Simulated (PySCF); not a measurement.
# C4H3F3: core binding energies at several levels of theory, part 3 of 4

PySCF 2.14.0. Atoms count from 0.

### Step 7. X-ray photoelectron lines: HF, X2C

Job settings and geometry (Å):

```
{"job": {"kind": "xps", "xc": "HF"}, "charge": 0, "multiplicity": 1}
C      1.922493     1.312233    -0.148520
C      1.117741     0.418130    -0.268492
C      0.136732    -0.651060    -0.411701
F      0.075519    -1.094321    -1.705614
C     -1.267136    -0.199579    -0.015952
F     -2.099235    -1.251265    -0.097618
F     -1.249002     0.232761     1.256919
H      2.642574     2.103213    -0.040084
H      0.402010    -1.501333     0.242556
H     -1.635638     0.606163    -0.674251
```

Method: delta-SCF UKS HF, pcX-2 on the ionised atom, pcseg-1 elsewhere, spin-free X2C.

The program printed:

```text
ground state, core basis on atom 0 (C), 144 functions
  cycle   1  E = -451.46436013  |g| = 9.11e-01
  cycle   2  E = -451.59993642  |g| = 5.55e-01
  cycle   3  E = -451.65494499  |g| = 8.89e-02
  cycle   4  E = -451.65696447  |g| = 3.48e-02
  cycle   5  E = -451.65729314  |g| = 9.45e-03
  cycle   6  E = -451.65731777  |g| = 2.43e-03
  cycle   7  E = -451.65732071  |g| = 7.02e-04
  cycle   8  E = -451.65732106  |g| = 2.53e-04
  E(ground) = -451.65732106 Eh
hole in C 1s of atom 0
  cycle   1  E = -440.38501790  |g| = 1.48e+00
  cycle   2  E = -440.63111433  |g| = 9.48e-01
  cycle   3  E = -440.92460349  |g| = 2.11e-01
  cycle   4  E = -440.94374978  |g| = 5.50e-02
  cycle   5  E = -440.94607934  |g| = 2.85e-02
  cycle   6  E = -440.94789966  |g| = 2.62e-02
  cycle   7  E = -440.95069460  |g| = 2.37e-02
  cycle   8  E = -440.95688176  |g| = 1.68e-02
  cycle   9  E = -440.95839705  |g| = 3.95e-03
  cycle  10  E = -440.95836766  |g| = 3.79e-03
  cycle  11  E = -440.95841544  |g| = 1.28e-03
  cycle  12  E = -440.95841806  |g| = 8.07e-04
  cycle  13  E = -440.95842047  |g| = 2.69e-04
  E(ion) = -440.95842047 Eh   <S^2> = 1.2125   hole on atom = 1.000   binding energy = 291.132 eV
ground state, core basis on atom 1 (C), 144 functions
  cycle   1  E = -451.65980015  |g| = 2.87e-02
  cycle   2  E = -451.65989495  |g| = 9.64e-03
  cycle   3  E = -451.65991121  |g| = 5.87e-03
  cycle   4  E = -451.65991916  |g| = 3.78e-04
  E(ground) = -451.65991916 Eh
hole in C 1s of atom 1
  cycle   1  E = -440.39088676  |g| = 1.50e+00
  cycle   2  E = -440.61561182  |g| = 9.68e-01
  cycle   3  E = -440.92274785  |g| = 2.20e-01
  cycle   4  E = -440.94309290  |g| = 5.17e-02
  cycle   5  E = -440.94529261  |g| = 2.81e-02
  cycle   6  E = -440.94718353  |g| = 2.61e-02
  cycle   7  E = -440.95013295  |g| = 2.39e-02
  cycle   8  E = -440.95595823  |g| = 1.79e-02
  cycle   9  E = -440.95785130  |g| = 1.02e-02
  cycle  10  E = -440.95765887  |g| = 9.32e-03
  cycle  11  E = -440.95805339  |g| = 9.80e-04
  cycle  12  E = -440.95805525  |g| = 5.07e-04
  cycle  13  E = -440.95805581  |g| = 2.81e-04
  E(ion) = -440.95805581 Eh   <S^2> = 1.2231   hole on atom = 1.000   binding energy = 291.213 eV
ground state, core basis on atom 2 (C), 144 functions
  cycle   1  E = -451.66184921  |g| = 3.58e-02
  cycle   2  E = -451.66203395  |g| = 7.04e-03
  cycle   3  E = -451.66204557  |g| = 3.32e-03
  cycle   4  E = -451.66204788  |g| = 6.56e-04
  cycle   5  E = -451.66204805  |g| = 2.78e-04
  E(ground) = -451.66204805 Eh
hole in C 1s of atom 2
  cycle   1  E = -440.28136459  |g| = 1.49e+00
  cycle   2  E = -440.57916551  |g| = 8.48e-01
  cycle   3  E = -440.80697849  |g| = 1.86e-01
  cycle   4  E = -440.82010087  |g| = 5.94e-02
  cycle   5  E = -440.82189838  |g| = 2.06e-02
  cycle   6  E = -440.82246182  |g| = 1.39e-02
  cycle   7  E = -440.82287314  |g| = 9.02e-03
  cycle   8  E = -440.82313865  |g| = 5.08e-03
  cycle   9  E = -440.82323471  |g| = 3.81e-03
  cycle  10  E = -440.82330236  |g| = 3.33e-03
  cycle  11  E = -440.82339069  |g| = 2.96e-03
  cycle  12  E = -440.82345795  |g| = 2.73e-03
  cycle  13  E = -440.82356588  |g| = 2.30e-03
  cycle  14  E = -440.82372130  |g| = 1.11e-03
  cycle  15  E = -440.82374381  |g| = 4.58e-04
  cycle  16  E = -440.82374431  |g| = 3.35e-04
  E(ion) = -440.82374431 Eh   <S^2> = 0.8653   hole on atom = 1.000   binding energy = 294.925 eV
ground state, core basis on atom 3 (F), 144 functions
  cycle   1  E = -451.70774046  |g| = 4.03e-02
  cycle   2  E = -451.70784542  |g| = 1.06e-02
  cycle   3  E = -451.70785946  |g| = 5.64e-03
  cycle   4  E = -451.70786444  |g| = 7.97e-04
  cycle   5  E = -451.70786470  |g| = 4.71e-04
  E(ground) = -451.70786470 Eh
hole in F 1s of atom 3
  cycle   1  E = -425.36761055  |g| = 2.56e+00
  cycle   2  E = -426.03017133  |g| = 1.18e+00
  cycle   3  E = -426.25994232  |g| = 8.75e-02
  cycle   4  E = -426.26208873  |g| = 2.64e-02
  cycle   5  E = -426.26241569  |g| = 1.43e-02
  cycle   6  E = -426.26256374  |g| = 4.57e-03
  cycle   7  E = -426.26258915  |g| = 1.87e-03
  cycle   8  E = -426.26259550  |g| = 1.18e-03
  cycle   9  E = -426.26259977  |g| = 8.91e-04
  cycle  10  E = -426.26260327  |g| = 7.71e-04
  cycle  11  E = -426.26260757  |g| = 6.72e-04
  cycle  12  E = -426.26261243  |g| = 5.76e-04
  cycle  13  E = -426.26261722  |g| = 4.75e-04
  E(ion) = -426.26261722 Eh   <S^2> = 0.7637   hole on atom = 1.000   binding energy = 692.400 eV
ground state, core basis on atom 4 (C), 144 functions
  cycle   1  E = -451.66436198  |g| = 6.40e-02
  cycle   2  E = -451.66480142  |g| = 3.44e-02
  cycle   3  E = -451.66498022  |g| = 4.90e-03
  cycle   4  E = -451.66498522  |g| = 1.30e-03
  cycle   5  E = -451.66498565  |g| = 4.51e-04
  E(ground) = -451.66498565 Eh
hole in C 1s of atom 4
  cycle   1  E = -440.22894982  |g| = 1.48e+00
  cycle   2  E = -440.53640132  |g| = 8.53e-01
  cycle   3  E = -440.74858528  |g| = 1.82e-01
  cycle   4  E = -440.75998857  |g| = 4.98e-02
  cycle   5  E = -440.76129825  |g| = 2.13e-02
  cycle   6  E = -440.76193445  |g| = 1.52e-02
  cycle   7  E = -440.76235729  |g| = 9.82e-03
  cycle   8  E = -440.76264018  |g| = 3.72e-03
  cycle   9  E = -440.76268145  |g| = 1.64e-03
  cycle  10  E = -440.76268810  |g| = 1.13e-03
  cycle  11  E = -440.76269245  |g| = 8.61e-04
  cycle  12  E = -440.76269536  |g| = 7.58e-04
  cycle  13  E = -440.76269845  |g| = 7.04e-04
  cycle  14  E = -440.76270431  |g| = 6.06e-04
  cycle  15  E = -440.76271609  |g| = 3.61e-04
  E(ion) = -440.76271609 Eh   <S^2> = 0.8081   hole on atom = 1.000   binding energy = 296.666 eV
ground state, core basis on atom 5 (F), 144 functions
  cycle   1  E = -451.70769595  |g| = 4.02e-02
  cycle   2  E = -451.70780195  |g| = 9.32e-03
  cycle   3  E = -451.70781300  |g| = 4.93e-03
  cycle   4  E = -451.70781642  |g| = 6.45e-04
  cycle   5  E = -451.70781662  |g| = 2.33e-04
  E(ground) = -451.70781662 Eh
hole in F 1s of atom 5
  cycle   1  E = -425.35663945  |g| = 2.56e+00
  cycle   2  E = -426.02011395  |g| = 1.16e+00
  cycle   3  E = -426.23822807  |g| = 8.87e-02
  cycle   4  E = -426.24022896  |g| = 2.43e-02
  cycle   5  E = -426.24048282  |g| = 1.21e-02
  cycle   6  E = -426.24057511  |g| = 3.70e-03
  cycle   7  E = -426.24058640  |g| = 1.20e-03
  cycle   8  E = -426.24058791  |g| = 5.74e-04
  cycle   9  E = -426.24058828  |g| = 2.93e-04
  E(ion) = -426.24058828 Eh   <S^2> = 0.7614   hole on atom = 1.000   binding energy = 692.999 eV
ground state, core basis on atom 6 (F), 144 functions
  cycle   1  E = -451.70714362  |g| = 6.74e-02
  cycle   2  E = -451.70751123  |g| = 3.67e-02
  cycle   3  E = -451.70770919  |g| = 4.24e-03
  cycle   4  E = -451.70771240  |g| = 9.81e-04
  cycle   5  E = -451.70771261  |g| = 3.91e-04
  E(ground) = -451.70771261 Eh
hole in F 1s of atom 6
  cycle   1  E = -425.35337124  |g| = 2.56e+00
  cycle   2  E = -426.01568428  |g| = 1.16e+00
  cycle   3  E = -426.23455321  |g| = 9.02e-02
  cycle   4  E = -426.23659382  |g| = 2.76e-02
  cycle   5  E = -426.23688797  |g| = 1.28e-02
  cycle   6  E = -426.23699025  |g| = 4.59e-03
  cycle   7  E = -426.23700508  |g| = 1.76e-03
  cycle   8  E = -426.23700735  |g| = 6.62e-04
  cycle   9  E = -426.23700781  |g| = 2.81e-04
  E(ion) = -426.23700781 Eh   <S^2> = 0.7614   hole on atom = 1.000   binding energy = 693.093 eV
```

It took 28 s on 1 thread of Intel Xeon Platinum 8488C, shared host; peak memory 0.55 GiB.

The holes in one table. −ε is the ground-state orbital energy:

```
     hole  stands for                     environment          ΔSCF (eV)  −ε (eV)   ⟨S²⟩
C1s on C0          C0          terminal alkyne carbon  291.13 (doubtful)    306.7  1.212
C1s on C1          C1                   alkyne carbon  291.21 (doubtful)    306.6  1.223
C1s on C2          C2  propargylic sp3 CH bonded to F  294.93 (doubtful)    309.7  0.865
F1s on F3          F3       fluorine on an sp3 carbon             692.40    716.7  0.764
C1s on C4          C4            sp3 CH bonded to 2 F             296.67    311.2  0.808
F1s on F5          F5         fluorine of a CF2 group             693.00    717.1  0.761
F1s on F6          F6         fluorine of a CF2 group             693.09    717.1  0.761
```

Doubtful: the ion did not converge, its hole moved, or its ⟨S²⟩ is well above 0.75.

### Step 8. Core-electron binding energies: SCAN, X2C

The job, as its differences from that of step 7:

```diff
@@ -1,2 +1,2 @@
-{"job": {"kind": "xps", "xc": "HF"}, "charge": 0, "multiplicity": 1}
+{"job": {"kind": "xps", "basis": "pcX-1"}, "charge": 0, "multiplicity": 1}
 C      1.922493     1.312233    -0.148520
```

With the program's defaults for keys left out, this is: delta-SCF UKS SCAN, pcX-1 on the ionised atom, pcseg-1 elsewhere, spin-free X2C.

The program printed:

```text
ground state, core basis on atom 0 (C), 123 functions
  cycle   1  E = -453.65369219  |g| = 7.51e-01
  cycle   2  E = -453.48001086  |g| = 1.27e+00
  cycle   3  E = -453.74413775  |g| = 1.86e-01
  cycle   4  E = -453.74927862  |g| = 1.22e-01
  cycle   5  E = -453.75290730  |g| = 2.73e-02
  cycle   6  E = -453.75308578  |g| = 5.56e-03
  cycle   7  E = -453.75309281  |g| = 2.73e-03
  cycle   8  E = -453.75309175  |g| = 7.18e-04
  cycle   9  E = -453.75309332  |g| = 2.23e-04
  E(ground) = -453.74977459 Eh
hole in C 1s of atom 0
  cycle   1  E = -442.48033957  |g| = 1.50e+00
  cycle   2  E = -440.81454505  |g| = 2.16e+00
  cycle   3  E = -442.87255113  |g| = 6.07e-01
  cycle   4  E = -443.01342475  |g| = 3.04e-01
  cycle   5  E = -443.03064729  |g| = 1.84e-01
  cycle   6  E = -443.04324687  |g| = 3.95e-02
  cycle   7  E = -443.04399980  |g| = 2.37e-02
  cycle   8  E = -443.04436405  |g| = 9.88e-03
  cycle   9  E = -443.04462287  |g| = 5.74e-03
  cycle  10  E = -443.04470167  |g| = 5.11e-03
  cycle  11  E = -443.04472314  |g| = 1.43e-03
  cycle  12  E = -443.04472458  |g| = 4.57e-04
  E(ion) = -443.04105067 Eh   <S^2> = 0.8452   hole on atom = 1.000   binding energy = 291.399 eV
ground state, core basis on atom 1 (C), 123 functions
  cycle   1  E = -453.75152812  |g| = 6.35e-02
  cycle   2  E = -453.74445031  |g| = 1.75e-01
  cycle   3  E = -453.75246170  |g| = 8.81e-03
  cycle   4  E = -453.75247534  |g| = 4.83e-03
  cycle   5  E = -453.75248306  |g| = 1.32e-03
  cycle   6  E = -453.75248057  |g| = 3.01e-04
  E(ground) = -453.74959600 Eh
hole in C 1s of atom 1
  cycle   1  E = -442.47891319  |g| = 1.51e+00
  cycle   2  E = -441.46299042  |g| = 1.99e+00
  cycle   3  E = -442.71627242  |g| = 8.52e-01
  cycle   4  E = -442.97716540  |g| = 3.19e-01
  cycle   5  E = -443.02870352  |g| = 1.10e-01
  cycle   6  E = -443.03532354  |g| = 3.80e-02
  cycle   7  E = -443.03600955  |g| = 1.82e-02
  cycle   8  E = -443.03638270  |g| = 9.46e-03
  cycle   9  E = -443.03670211  |g| = 6.02e-03
  cycle  10  E = -443.03679003  |g| = 4.52e-03
  cycle  11  E = -443.03680654  |g| = 2.19e-03
  cycle  12  E = -443.03681149  |g| = 5.79e-04
  cycle  13  E = -443.03681119  |g| = 3.05e-04
  E(ion) = -443.03298508 Eh   <S^2> = 0.8541   hole on atom = 1.000   binding energy = 291.614 eV
ground state, core basis on atom 2 (C), 123 functions
  cycle   1  E = -453.75040668  |g| = 4.79e-02
  cycle   2  E = -453.74859712  |g| = 9.55e-02
  cycle   3  E = -453.75074106  |g| = 2.58e-02
  cycle   4  E = -453.75090776  |g| = 5.61e-03
  cycle   5  E = -453.75091315  |g| = 2.78e-03
  cycle   6  E = -453.75091350  |g| = 2.42e-04
  E(ground) = -453.74692058 Eh
hole in C 1s of atom 2
  cycle   1  E = -442.37471334  |g| = 1.51e+00
  cycle   2  E = -440.50908013  |g| = 2.41e+00
  cycle   3  E = -442.65194204  |g| = 7.37e-01
  cycle   4  E = -442.78401721  |g| = 5.27e-01
  cycle   5  E = -442.90112551  |g| = 1.97e-01
  cycle   6  E = -442.91821474  |g| = 9.73e-02
  cycle   7  E = -442.92178147  |g| = 1.96e-02
  cycle   8  E = -442.92196170  |g| = 6.01e-03
  cycle   9  E = -442.92198980  |g| = 4.80e-03
  cycle  10  E = -442.92200701  |g| = 2.45e-03
  cycle  11  E = -442.92202050  |g| = 1.55e-03
  cycle  12  E = -442.92202678  |g| = 1.11e-03
  cycle  13  E = -442.92203307  |g| = 9.34e-04
  cycle  14  E = -442.92203700  |g| = 7.47e-04
  cycle  15  E = -442.92203944  |g| = 6.23e-04
  cycle  16  E = -442.92204138  |g| = 1.98e-04
  E(ion) = -442.91947747 Eh   <S^2> = 0.7776   hole on atom = 1.000   binding energy = 294.630 eV
ground state, core basis on atom 3 (F), 123 functions
  cycle   1  E = -453.74754834  |g| = 4.13e-02
  cycle   2  E = -453.74737624  |g| = 4.10e-02
  cycle   3  E = -453.74766172  |g| = 2.09e-02
  cycle   4  E = -453.74771731  |g| = 1.27e-02
  cycle   5  E = -453.74775764  |g| = 2.83e-03
  cycle   6  E = -453.74776181  |g| = 3.50e-04
  E(ground) = -453.74551633 Eh
hole in F 1s of atom 3
  cycle   1  E = -427.38728641  |g| = 2.57e+00
  cycle   2  E = -426.70884392  |g| = 2.35e+00
  cycle   3  E = -427.80761869  |g| = 9.22e-01
  cycle   4  E = -428.01429714  |g| = 6.66e-01
  cycle   5  E = -428.23349239  |g| = 2.39e-01
  cycle   6  E = -428.26312288  |g| = 6.60e-02
  cycle   7  E = -428.26476730  |g| = 2.58e-02
  cycle   8  E = -428.26499410  |g| = 6.18e-03
  cycle   9  E = -428.26500925  |g| = 1.85e-03
  cycle  10  E = -428.26501186  |g| = 1.15e-03
  cycle  11  E = -428.26501244  |g| = 6.29e-04
  cycle  12  E = -428.26501355  |g| = 3.83e-04
  E(ion) = -428.26869291 Eh   <S^2> = 0.7574   hole on atom = 1.000   binding energy = 693.260 eV
ground state, core basis on atom 4 (C), 123 functions
  cycle   1  E = -453.74828863  |g| = 4.45e-02
  cycle   2  E = -453.74787431  |g| = 6.52e-02
  cycle   3  E = -453.74859640  |g| = 7.95e-03
  cycle   4  E = -453.74859923  |g| = 4.96e-03
  cycle   5  E = -453.74860435  |g| = 3.29e-03
  cycle   6  E = -453.74860694  |g| = 3.30e-04
  E(ground) = -453.74437348 Eh
hole in C 1s of atom 4
  cycle   1  E = -442.32308776  |g| = 1.50e+00
  cycle   2  E = -435.11390451  |g| = 3.38e+00
  cycle   3  E = -435.61282942  |g| = 3.49e+00
  cycle   4  E = -442.71911503  |g| = 5.78e-01
  cycle   5  E = -442.71664180  |g| = 6.39e-01
  cycle   6  E = -442.85810464  |g| = 8.70e-02
  cycle   7  E = -442.85400229  |g| = 1.19e-01
  cycle   8  E = -442.86030203  |g| = 4.62e-02
  cycle   9  E = -442.86136585  |g| = 1.00e-02
  cycle  10  E = -442.86140548  |g| = 2.10e-03
  cycle  11  E = -442.86140870  |g| = 1.28e-03
  cycle  12  E = -442.86141050  |g| = 9.51e-04
  cycle  13  E = -442.86141087  |g| = 3.99e-04
  E(ion) = -442.85921172 Eh   <S^2> = 0.7715   hole on atom = 1.000   binding energy = 296.200 eV
ground state, core basis on atom 5 (F), 123 functions
  cycle   1  E = -453.74759975  |g| = 4.79e-02
  cycle   2  E = -453.74730014  |g| = 5.47e-02
  cycle   3  E = -453.74787601  |g| = 1.71e-02
  cycle   4  E = -453.74789157  |g| = 1.27e-02
  cycle   5  E = -453.74793024  |g| = 3.79e-03
  cycle   6  E = -453.74793327  |g| = 3.09e-04
  E(ground) = -453.74606377 Eh
hole in F 1s of atom 5
  cycle   1  E = -427.37427645  |g| = 2.57e+00
  cycle   2  E = -425.79644830  |g| = 2.55e+00
  cycle   3  E = -427.46022566  |g| = 1.17e+00
  cycle   4  E = -428.14571862  |g| = 4.54e-01
  cycle   5  E = -428.10235857  |g| = 5.06e-01
  cycle   6  E = -428.23633374  |g| = 1.05e-01
  cycle   7  E = -428.24066258  |g| = 4.03e-02
  cycle   8  E = -428.24119956  |g| = 8.56e-03
  cycle   9  E = -428.24122706  |g| = 2.95e-03
  cycle  10  E = -428.24123143  |g| = 9.39e-04
  cycle  11  E = -428.24123082  |g| = 3.80e-04
  E(ion) = -428.24593577 Eh   <S^2> = 0.7566   hole on atom = 1.000   binding energy = 693.894 eV
ground state, core basis on atom 6 (F), 123 functions
  cycle   1  E = -453.74801651  |g| = 4.04e-02
  cycle   2  E = -453.74780685  |g| = 4.54e-02
  cycle   3  E = -453.74808839  |g| = 1.43e-02
  cycle   4  E = -453.74811614  |g| = 5.32e-03
  cycle   5  E = -453.74812293  |g| = 9.10e-04
  cycle   6  E = -453.74812243  |g| = 3.45e-04
  E(ground) = -453.74593316 Eh
hole in F 1s of atom 6
  cycle   1  E = -427.37154020  |g| = 2.57e+00
  cycle   2  E = -426.58460320  |g| = 2.39e+00
  cycle   3  E = -427.91540638  |g| = 8.06e-01
  cycle   4  E = -428.09855539  |g| = 5.47e-01
  cycle   5  E = -428.19141208  |g| = 2.97e-01
  cycle   6  E = -428.23515938  |g| = 8.82e-02
  cycle   7  E = -428.23810961  |g| = 3.57e-02
  cycle   8  E = -428.23863149  |g| = 4.12e-03
  cycle   9  E = -428.23863934  |g| = 1.63e-03
  cycle  10  E = -428.23864008  |g| = 6.93e-04
  cycle  11  E = -428.23864085  |g| = 3.81e-04
  E(ion) = -428.24279178 Eh   <S^2> = 0.7565   hole on atom = 1.000   binding energy = 693.976 eV
```

Run time: 31 s. Hardware: 1 thread of Intel Xeon Platinum 8488C, shared host; peak memory 0.55 GiB.

The holes in one table. −ε is the ground-state orbital energy:

```
     hole  stands for                     environment          ΔSCF (eV)  −ε (eV)   ⟨S²⟩
C1s on C0          C0          terminal alkyne carbon             291.40    274.4  0.845
C1s on C1          C1                   alkyne carbon  291.61 (doubtful)    274.4  0.854
C1s on C2          C2  propargylic sp3 CH bonded to F             294.63    277.2  0.778
F1s on F3          F3       fluorine on an sp3 carbon             693.26    666.8  0.757
C1s on C4          C4            sp3 CH bonded to 2 F             296.20    278.5  0.772
F1s on F5          F5         fluorine of a CF2 group             693.89    667.2  0.757
F1s on F6          F6         fluorine of a CF2 group             693.98    667.2  0.757
```

Doubtful: the ion did not converge, its hole moved, or its ⟨S²⟩ is well above 0.75. Rows just under that mark are hardly safer.

[end of part 3 of 4]
